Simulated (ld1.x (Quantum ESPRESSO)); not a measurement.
# Pseudopotential generation for tungsten: PAW, PBE

Aim: build the potential from the settings below, then test how well it stands in for the atom: other configurations, scattering, ghost states and the plane-wave cutoff that it needs.

Method: ld1.x (Quantum ESPRESSO) 7.5, PBE, scalar-relativistic.

### 1 Starting point

The settings as typed:

| Property | Result |
| --- | --- |
| element | tungsten (W, Z = 74) |
| type | PAW |
| frozen core | [Kr] 4d10 4f14 |
| valence charge | 14 |
| reference configuration | 5s2 5p6 5d4 6s1.75 6p0.25 |
| partial waves | 5s (bound): rcut 1.55, rcutus 1.75 bohr; 6s (bound): rcut 1.55, rcutus 1.75 bohr; 5p (bound): rcut 1.65, rcutus 1.85 bohr; 6p (bound): rcut 1.65, rcutus 1.85 bohr; 5d (bound): rcut 1.35, rcutus 1.80 bohr; 5d channel at 0.4 Ry: rcut 1.35, rcutus 1.80 bohr |
| local potential | all-electron potential smoothed inside 1.65 bohr (lloc = -1) |
| core correction | Bessel-smoothed model core inside 1.80 bohr |
| augmentation charge | PSQ, inside the norm-conserving radii |

An earlier all-electron run gives the scale for the radii.

All-electron outer shells of the reference configuration (PBE, scalar-relativistic, ld1.x):

```csv
shell,level (eV),outermost node (bohr),outermost maximum (bohr)
4d,-238.85,0.22,0.45
5s,-79.49,0.53,0.96
5p,-43.63,0.57,1.09
4f,-33.63,–,0.43
6s,-6.00,1.28,2.64
5d,-4.86,0.63,1.49
6p,-1.58,1.54,3.70
```

### 2 Generating the potential

Input file W.in:

```
 &input
   title='W', zed=74., rel=1, dft='PBE', iswitch=3,
   config='[Xe] 4f14 5d4 6s1.75 6p0.25',
   nld=3, rlderiv=2.00, eminld=-8.0, emaxld=5.0, deld=0.04
 /
 &inputp
   pseudotype=3, lpaw=.true., tm=.true., lloc=-1, rcloc=1.65,
   nlcc=.true., new_core_ps=.true., rcore=1.80,
   which_augfun='PSQ', rmatch_augfun_nc=.true.,
   file_pseudopw='W.UPF', file_wfcaegen='ae.wfc', file_wfcncgen='nc.wfc', file_beta='beta', file_chi='chi', file_wfcusgen='us.wfc'
 /
6
5S  1  0   2.00   0.00  1.55  1.75  0.0
6S  2  0   1.75   0.00  1.55  1.75  0.0
5P  2  1   6.00   0.00  1.65  1.85  0.0
6P  3  1   0.25   0.00  1.65  1.85  0.0
5D  3  2   4.00   0.00  1.35  1.80  0.0
5D  3  2   0.00   0.40  1.35  1.80  0.0
 &test
   configts(1)='5s2 5p6 5d4 6s1.75 6p0.25'
 /
```

Started as:

```
$ ld1.x < W.in > W.out
```

What the program wrote to W.out (without the banner and most projector matrices):

```text
     Program LD1 v.7.5
     --------------------------- All-electron run ----------------------------

     W
     scalar relativistic calculation

     atomic number is 74.00
     dft =PBE   lsd =0 sic =0 latt =0  beta=0.20 tr2=1.0E-14
     Exchange-correlation= PBE
                           (   1   4   3   4   0   0   0)
     mesh =1273 r(mesh) =  99.08072 a.u. xmin = -7.00 dx = 0.01250
     1 Ry =  13.60569312 eV, c = 137.03599908

     n l     nl                  e(Ry)          e(Ha)          e(eV)
     1 0     1S 1( 2.00)     -5108.0637     -2554.0319    -69498.7478
     2 0     2S 1( 2.00)      -881.6558      -440.8279    -11995.5380
     2 1     2P 1( 6.00)      -770.9682      -385.4841    -10489.5572
     3 0     3S 1( 2.00)      -203.0753      -101.5377     -2762.9806
     3 1     3P 1( 6.00)      -170.3024       -85.1512     -2317.0825
     4 0     4S 1( 2.00)       -41.9190       -20.9595      -570.3364
     4 1     4P 1( 6.00)       -31.1711       -15.5855      -424.1043
     3 2     3D 1(10.00)      -132.6356       -66.3178     -1804.5997
     5 0     5S 1( 2.00)        -5.8427        -2.9214       -79.4945
     5 1     5P 1( 6.00)        -3.2064        -1.6032       -43.6253
     4 2     4D 1(10.00)       -17.5552        -8.7776      -238.8503
     4 3     4F 1(14.00)        -2.4715        -1.2358       -33.6269
     5 2     5D 1( 4.00)        -0.3570        -0.1785        -4.8570
     6 0     6S 1( 1.75)        -0.4407        -0.2204        -5.9962
     6 1     6P 1( 0.25)        -0.1158        -0.0579        -1.5762

     final scf error:  3.5E-15 reached in  29 iterations

     Etot =  -32284.955642 Ry,  -16142.477821 Ha, -439259.198958 eV

     Ekin =   35580.495126 Ry,   17790.247563 Ha,  484097.297853 eV
     Encl =  -79830.324027 Ry,  -39915.162013 Ha,-1086146.890619 eV
     Eh   =   12610.215748 Ry,    6305.107874 Ha,  171570.725686 eV
     Exc  =    -645.342490 Ry,    -322.671245 Ha,   -8780.331878 eV

     normalization and overlap integrals

     s(1S/1S) =  1.000000  <r> =   0.0183  <r2> =    0.0005  r(max) =   0.0115
     s(2S/2S) =  1.000000  <r> =   0.0776  <r2> =    0.0071  r(max) =   0.0653
     s(2P/2P) =  1.000000  <r> =   0.0694  <r2> =    0.0059  r(max) =   0.0541
     s(3S/3S) =  1.000000  <r> =   0.2010  <r2> =    0.0462  r(max) =   0.1842
     s(3P/3P) =  1.000000  <r> =   0.2013  <r2> =    0.0470  r(max) =   0.1842
     s(4S/4S) =  1.000000  <r> =   0.4495  <r2> =    0.2281  r(max) =   0.4204
     s(4P/4P) =  1.000000  <r> =   0.4780  <r2> =    0.2599  r(max) =   0.4419
     s(3D/3D) =  1.000000  <r> =   0.1824  <r2> =    0.0390  r(max) =   0.1490
     s(5S/5S) =  1.000000  <r> =   1.0670  <r2> =    1.2795  r(max) =   0.9593
     s(5P/5P) =  1.000000  <r> =   1.2492  <r2> =    1.7710  r(max) =   1.0870
     s(4D/4D) =  1.000000  <r> =   0.5113  <r2> =    0.3030  r(max) =   0.4531
     s(4F/4F) =  1.000000  <r> =   0.6078  <r2> =    0.4644  r(max) =   0.4310
     s(5D/5D) =  1.000000  <r> =   2.0594  <r2> =    5.1916  r(max) =   1.4858
     s(6S/6S) =  1.000000  <r> =   3.1573  <r2> =   11.3919  r(max) =   2.6404
     s(6P/6P) =  1.000000  <r> =   4.8118  <r2> =   27.3021  r(max) =   3.7004

     ------------------------ End of All-electron run ------------------------

     --------------------- Generating PAW atomic setup --------------------

      Generating local potential from pseudized AE potential:
      Matching radius rcloc =   1.6500

      Local pseudo, rcloc= 1.642 Estimated cut-off energy=     9.32 Ry

      Computing core charge for nlcc:

       r > 1.81 : true rho core
      Core charge pseudized with two Bessel functions
      Integrated core pseudo-charge :   1.96
      Wfc-us  5S rcutus= 1.770  Estimated cut-off energy=    17.83 Ry
      Wfc-us  6S rcutus= 1.770  Estimated cut-off energy=    36.03 Ry
      Wfc-us  5P rcutus= 1.861  Estimated cut-off energy=    24.46 Ry
      Wfc-us  6P rcutus= 1.861  Estimated cut-off energy=    44.33 Ry
      Wfc-us  5D rcutus= 1.815  Estimated cut-off energy=    34.36 Ry
      Wfc-us  5D rcutus= 1.815  Estimated cut-off energy=    36.49 Ry

     Required augmentation: PSQ   radius:    1.850000

     Q pseudized with Bessel functions
     Expected ecutrho=     230.5506 due to l1=  1   l2=  2

     Estimated PAW energy = -759.339481 Ryd

     The PAW screened D coefficients
     9.04742     5.21822     0.00000     0.00000     0.00000     0.00000
     5.21822     2.53496     0.00000     0.00000     0.00000     0.00000
     0.00000     0.00000     1.19104     0.84142     0.00000     0.00000
     0.00000     0.00000     0.84142     0.26505     0.00000     0.00000
     0.00000     0.00000     0.00000     0.00000     0.20649     0.16175
     0.00000     0.00000     0.00000     0.00000     0.16175     0.12980

     The PAW descreened D coefficients (US)
     1.32677    -0.35706     0.00000     0.00000     0.00000     0.00000
    -0.35706    -0.73935     0.00000     0.00000     0.00000     0.00000
     0.00000     0.00000     1.40112    -0.25699     0.00000     0.00000
     0.00000     0.00000    -0.25699    -0.53795     0.00000     0.00000
     0.00000     0.00000     0.00000     0.00000     0.28583     0.24454
     0.00000     0.00000     0.00000     0.00000     0.24454     0.21169

     ------------------- End of pseudopotential generation -------------------

     [... the all-electron block is printed once more ...]


     Computing logarithmic derivative in   1.99313
     Computing logarithmic derivative in   1.99313
     Computing the partial wave expansion
     R is outside the sphere for l=    0 j= 0.00
     R is outside the sphere for l=    0 j= 0.00
     R is outside the sphere for l=    1 j= 0.00
     R is outside the sphere for l=    1 j= 0.00
     R is outside the sphere for l=    2 j= 0.00
     R is outside the sphere for l=    2 j= 0.00

     ---------------------- Testing the pseudopotential ----------------------

     W
     scalar relativistic calculation

     atomic number is 74.00   valence charge is 14.00
     dft = SLA  PW   PBX  PBC   lsd =0 sic =0 latt =0  beta=0.20 tr2=1.0E-14
     mesh =1273 r(mesh) =  99.08072 xmin = -7.00 dx = 0.01250

     n l     nl             e AE (Ry)        e PS (Ry)    De AE-PS (Ry)
     1 0     5S   1( 2.00)       -5.84274       -5.84267       -0.00007
     2 1     5P   1( 6.00)       -3.20640       -3.20635       -0.00005
     3 2     5D   1( 4.00)       -0.35699       -0.35697       -0.00002
     2 0     6S   1( 1.75)       -0.44071       -0.44070       -0.00001
     3 1     6P   1( 0.25)       -0.11585       -0.11584       -0.00000

     eps = 5.5E-15  iter =  8

     Etot =  -32284.955642 Ry,  -16142.477821 Ha, -439259.198958 eV
     Etotps =  -759.339473 Ry,    -379.669737 Ha,  -10331.339849 eV

     Ekin =     256.153671 Ry,     128.076835 Ha,    3485.148238 eV
     Encl =    -477.200145 Ry,    -238.600072 Ha,   -6492.638725 eV
     Ehrt =     107.049751 Ry,      53.524876 Ha,    1456.486062 eV
     Ecxc =    -645.342751 Ry,    -322.671375 Ha,   -8780.335424 eV
     (Ecc =      -1.785411 Ry,      -0.892706 Ha,     -24.291759 eV)

     ---------------------- End of pseudopotential test ----------------------
```

Wall time 2 s (1 thread of Neoverse-V1, shared host). (Generation and the later configuration tests together.)

All-electron and pseudo partial waves u(r) = r·R(r), from the program's wave files:

```tsv
r (bohr)	5s AE	5s PS	6s AE	6s PS
0.093	0.0686	0.2471	0.0215	0.1711
0.185	0.3082	0.4818	0.0924	0.3283
0.278	-0.3813	0.7001	-0.1196	0.4638
0.370	-0.6208	0.8893	-0.1851	0.5661
0.463	-0.3432	1.0471	-0.0882	0.6317
0.555	0.1251	1.1656	0.0624	0.6571
0.648	0.5672	1.2451	0.1943	0.6441
0.740	0.8843	1.2837	0.2746	0.5971
0.833	1.0718	1.2844	0.3019	0.5217
0.925	1.1470	1.2509	0.2840	0.4271
1.018	1.1414	1.1880	0.2325	0.3194
1.110	1.0827	1.1034	0.1600	0.2083
1.203	0.9920	1.0024	0.0745	0.0975
1.295	0.8875	0.8942	-0.0148	-0.0064
1.388	0.7781	0.7828	-0.1044	-0.1031
1.480	0.6734	0.6763	-0.1888	-0.1898
1.573	0.5751	0.5763	-0.2677	-0.2686
1.665	0.4875	0.4877	-0.3381	-0.3383
1.758	0.4094	0.4094	-0.4008	-0.4008
1.850	0.3424	0.3424	-0.4545	-0.4545
1.943	0.2844	0.2844	-0.5006	-0.5006
2.035	0.2356	0.2356	-0.5385	-0.5385
2.128	0.1942	0.1942	-0.5696	-0.5696
2.220	0.1598	0.1598	-0.5939	-0.5939
2.313	0.1310	0.1310	-0.6124	-0.6124
2.405	0.1073	0.1073	-0.6255	-0.6255
```

### 3 Configuration tests

Input file W.test.in:

```
 &input
   title='W', zed=74., rel=1, dft='PBE', iswitch=2,
   config='[Xe] 4f14 5d4 6s1.75 6p0.25'
 /
 &test
   file_pseudo='W.UPF', nconf=8,
   configts(1)='5s2 5p6 5d4 6s1.75 6p0.25',
   configts(2)='5s2 5p6 5d4 6s2 6p0',
   configts(3)='5s2 5p6 5d4 6s1 6p0',
   configts(4)='5s2 5p6 5d4 6s0 6p0',
   configts(5)='5s2 5p6 5d5 6s0 6p0',
   configts(6)='5s2 5p6 5d4 6s0 6p1',
   configts(7)='5s2 5p6 5d5 6s1 6p0',
   configts(8)='5s2 5p5 5d4 6s2 6p0'
 /
```

Started as:

```
$ ld1.x < W.test.in > W.test.out
```

W.test.out, the pseudopotential blocks:

```text
     ---------------------- Testing the pseudopotential ----------------------

     W
     scalar relativistic calculation

     atomic number is 74.00   valence charge is 14.00
     dft =SLA  PW   PBX  PBC   lsd =0 sic =0 latt =0  beta=0.20 tr2=1.0E-14
     mesh =1273 r(mesh) =  99.08072 xmin = -7.00 dx = 0.01250

     n l     nl             e AE (Ry)        e PS (Ry)    De AE-PS (Ry)
     1 0     5S   1( 2.00)       -5.84274       -5.84267       -0.00007
     2 1     5P   1( 6.00)       -3.20640       -3.20635       -0.00005
     3 2     5D   1( 4.00)       -0.35699       -0.35697       -0.00002
     2 0     6S   1( 1.75)       -0.44071       -0.44070       -0.00001
     3 1     6P   1( 0.25)       -0.11585       -0.11584       -0.00000

     eps = 5.5E-15  iter =  8

     Etot =  -32284.955642 Ry,  -16142.477821 Ha, -439259.198959 eV
     Etotps =  -759.339473 Ry,    -379.669737 Ha,  -10331.339849 eV

     Ekin =     256.153671 Ry,     128.076835 Ha,    3485.148238 eV
     Encl =    -477.200145 Ry,    -238.600072 Ha,   -6492.638725 eV
     Ehrt =     107.049751 Ry,      53.524876 Ha,    1456.486062 eV
     Ecxc =    -645.342751 Ry,    -322.671375 Ha,   -8780.335424 eV
     (Ecc =      -1.785411 Ry,      -0.892706 Ha,     -24.291759 eV)

     ---------------------- End of pseudopotential test ----------------------

     ---------------------- Testing the pseudopotential ----------------------

     W
     [...]
     n l     nl             e AE (Ry)        e PS (Ry)    De AE-PS (Ry)
     1 0     5S   1( 2.00)       -5.81173       -5.81164       -0.00009
     2 1     5P   1( 6.00)       -3.17526       -3.17519       -0.00006
     3 2     5D   1( 4.00)       -0.32927       -0.32925       -0.00003
     2 0     6S   1( 2.00)       -0.41988       -0.41987       -0.00001
     3 1     6P   1( 0.00)       -0.10005       -0.10005       -0.00001

     eps = 7.0E-15  iter = 10

     Etot =  -32285.036163 Ry,  -16142.518081 Ha, -439260.294495 eV
     Etotps =  -759.420013 Ry,    -379.710006 Ha,  -10332.435647 eV
     dEtot_ae =      -0.080520 Ry
     dEtot_ps =      -0.080540 Ry,   Delta E=       0.000019 Ry

     [...]
     ---------------------- End of pseudopotential test ----------------------

     ---------------------- Testing the pseudopotential ----------------------

     W
     [...]
     n l     nl             e AE (Ry)        e PS (Ry)    De AE-PS (Ry)
     1 0     5S   1( 2.00)       -6.36222       -6.36204       -0.00018
     2 1     5P   1( 6.00)       -3.72754       -3.72741       -0.00013
     3 2     5D   1( 4.00)       -0.86192       -0.86189       -0.00003
     2 0     6S   1( 1.00)       -0.89530       -0.89531        0.00001
     3 1     6P   1( 0.00)       -0.50053       -0.50053        0.00001

     eps = 8.1E-15  iter = 11

     Etot =  -32284.383265 Ry,  -16142.191633 Ha, -439251.411371 eV
     Etotps =  -758.766885 Ry,    -379.383443 Ha,  -10323.549390 eV
     dEtot_ae =       0.572377 Ry
     dEtot_ps =       0.572588 Ry,   Delta E=      -0.000211 Ry

     [...]
     ---------------------- End of pseudopotential test ----------------------

     ---------------------- Testing the pseudopotential ----------------------

     W
     [...]
     n l     nl             e AE (Ry)        e PS (Ry)    De AE-PS (Ry)
     1 0     5S   1( 2.00)       -6.99354       -6.99409        0.00055
     2 1     5P   1( 6.00)       -4.35840       -4.35878        0.00038
     3 2     5D   1( 4.00)       -1.46122       -1.46137        0.00014
     2 0     6S   1( 0.00)       -1.41739       -1.41746        0.00007
     3 1     6P   1( 0.00)       -0.95514       -0.95523        0.00009

     eps = 2.7E-15  iter = 16

     Etot =  -32283.230847 Ry,  -16141.615423 Ha, -439235.731921 eV
     Etotps =  -757.614053 Ry,    -378.807027 Ha,  -10307.864317 eV
     dEtot_ae =       1.724795 Ry
     dEtot_ps =       1.725420 Ry,   Delta E=      -0.000624 Ry

     [...]
     ---------------------- End of pseudopotential test ----------------------

     ---------------------- Testing the pseudopotential ----------------------

     W
     [...]
     n l     nl             e AE (Ry)        e PS (Ry)    De AE-PS (Ry)
     1 0     5S   1( 2.00)       -6.18389       -6.18164       -0.00224
     2 1     5P   1( 6.00)       -3.56129       -3.55975       -0.00154
     3 2     5D   1( 5.00)       -0.74575       -0.74542       -0.00033
     2 0     6S   1( 0.00)       -0.83049       -0.83055        0.00006
     3 1     6P   1( 0.00)       -0.46085       -0.46095        0.00011

     eps = 6.1E-15  iter = 14

     Etot =  -32284.323829 Ry,  -16142.161914 Ha, -439250.602700 eV
     Etotps =  -758.706898 Ry,    -379.353449 Ha,  -10322.733228 eV
     dEtot_ae =       0.631813 Ry
     dEtot_ps =       0.632575 Ry,   Delta E=      -0.000762 Ry

     [...]
     ---------------------- End of pseudopotential test ----------------------
```

3 tests gave no usable result (5s2 5p6 5d4 6s0 6p1; 5s2 5p6 5d5 6s1 6p0; 5s2 5p5 5d4 6s2 6p0); the test run stopped with "negative rho".

Energies count from the reference configuration 5s2 5p6 5d4 6s1.75 6p0.25; the error is all-electron less pseudo.

```tsv
valence configuration	charge	ΔE all-electron (eV)	error AE − PS (meV)
5s2 5p6 5d4 6s2 6p0	0	-1.096	+0.3
5s2 5p6 5d4 6s1 6p0	+1	7.788	-2.9
5s2 5p6 5d4 6s0 6p0	+2	23.467	-8.5
5s2 5p6 5d5 6s0 6p0	+1	8.596	-10
```

### 4 Logarithmic derivatives

Taken from the files of the generation run. The phase is arctan(r·u′/u) with u = r·R, unwrapped, with energies in Ry. A pole is an energy at which the radial function vanishes at the test radius. The pseudo phase is shifted by a multiple of π to meet the all-electron one at the reference energy. Levels narrower than the energy grid can be missing from the poles. Left out: p, where the overlap operator is not positive , so their phases aren't trusted. The last column is the largest difference on the grid between −1 and +1 Ry.

| channel | radius (bohr) | reference (Ry) | poles AE | poles PS | energies with phases within 0.05 rad (Ry) | largest difference near zero (rad) |
| --- | --- | --- | --- | --- | --- | --- |
| s | 1.99 | -0.44 | -5.55 | -5.54 | the whole range | 0.001 |
| d | 1.99 | -0.36 | 1.71 | 1.71 | the whole range | 0.000 |

Phases (rad) along the scan:

```tsv
E (Ry)	s AE	s PS	d AE	d PS
-8.00	1.329	1.329	1.384	1.384
-7.52	1.302	1.302	1.377	1.377
-7.04	1.254	1.254	1.370	1.369
-6.56	1.122	1.122	1.361	1.361
-6.08	-0.286	-0.286	1.351	1.351
-5.60	-1.547	-1.546	1.340	1.339
-5.12	-1.674	-1.674	1.327	1.326
-4.64	-1.727	-1.727	1.310	1.310
-4.16	-1.761	-1.761	1.291	1.290
-3.68	-1.790	-1.790	1.266	1.265
-3.20	-1.818	-1.817	1.232	1.232
-2.72	-1.847	-1.847	1.186	1.186
-2.24	-1.881	-1.881	1.117	1.117
-1.76	-1.923	-1.923	1.000	0.999
-1.28	-1.977	-1.976	0.764	0.764
-0.80	-2.050	-2.050	0.197	0.197
-0.32	-2.156	-2.156	-0.693	-0.693
0.16	-2.323	-2.323	-1.173	-1.173
0.64	-2.604	-2.603	-1.378	-1.378
1.12	-3.059	-3.057	-1.488	-1.488
1.60	-3.591	-3.589	-1.558	-1.558
2.08	-3.982	-3.979	-1.610	-1.610
2.56	-4.214	-4.211	-1.652	-1.653
3.04	-4.354	-4.352	-1.690	-1.692
3.52	-4.446	-4.444	-1.728	-1.731
4.00	-4.510	-4.508	-1.769	-1.773
4.48	-4.558	-4.556	-1.815	-1.823
4.96	-4.595	-4.592	-1.873	-1.888
```

### 5 Plane-wave convergence, by spherical Bessel functions

This step uses the generator's waves and projectors in a separate script. Basis: spherical Bessel functions vanishing at 20 bohr, q² up to the cutoff; potential fixed at the reference.

No cutoffs are read. The overlap operator is not positive in p (lowest eigenvalue -0.028), so the test is not defined there. The ghost test is not conclusive.

### 6 Summary of results

| quantity | value |
| --- | --- |
| cutoffs | not determined |
| bound ghosts | not determined |
| largest test error (AE − PS) | -10 meV, for 5s2 5p6 5d5 6s0 6p0 (3 tests unsolved) |
| largest phase difference near zero energy, channels read | 0.001 rad |
| lowest eigenvalue of the overlap (Bessel basis) | -0.028 (p) |
| density cutoff estimated by the generator | 231 Ry |

In words: The overlap operator is not positive definite in p, so a plane-wave run would break down once the basis is large enough. By total energies transferability is good where solved: the largest error is 10 meV on 8.6 eV, for 5s2 5p6 5d5 6s0 6p0. The test run broke off, so the later configurations were never tried; the verdict rests on few tests. No cutoffs are read. Ghosts could not be judged. Near zero energy the phases of the channels with partial waves that could be evaluated agree within 0.001 rad. Note that the frozen 4f shell (-34 eV) lies no deeper than the valence 5s shell (-79 eV). All of this concerns the isolated atom, not yet a solid.
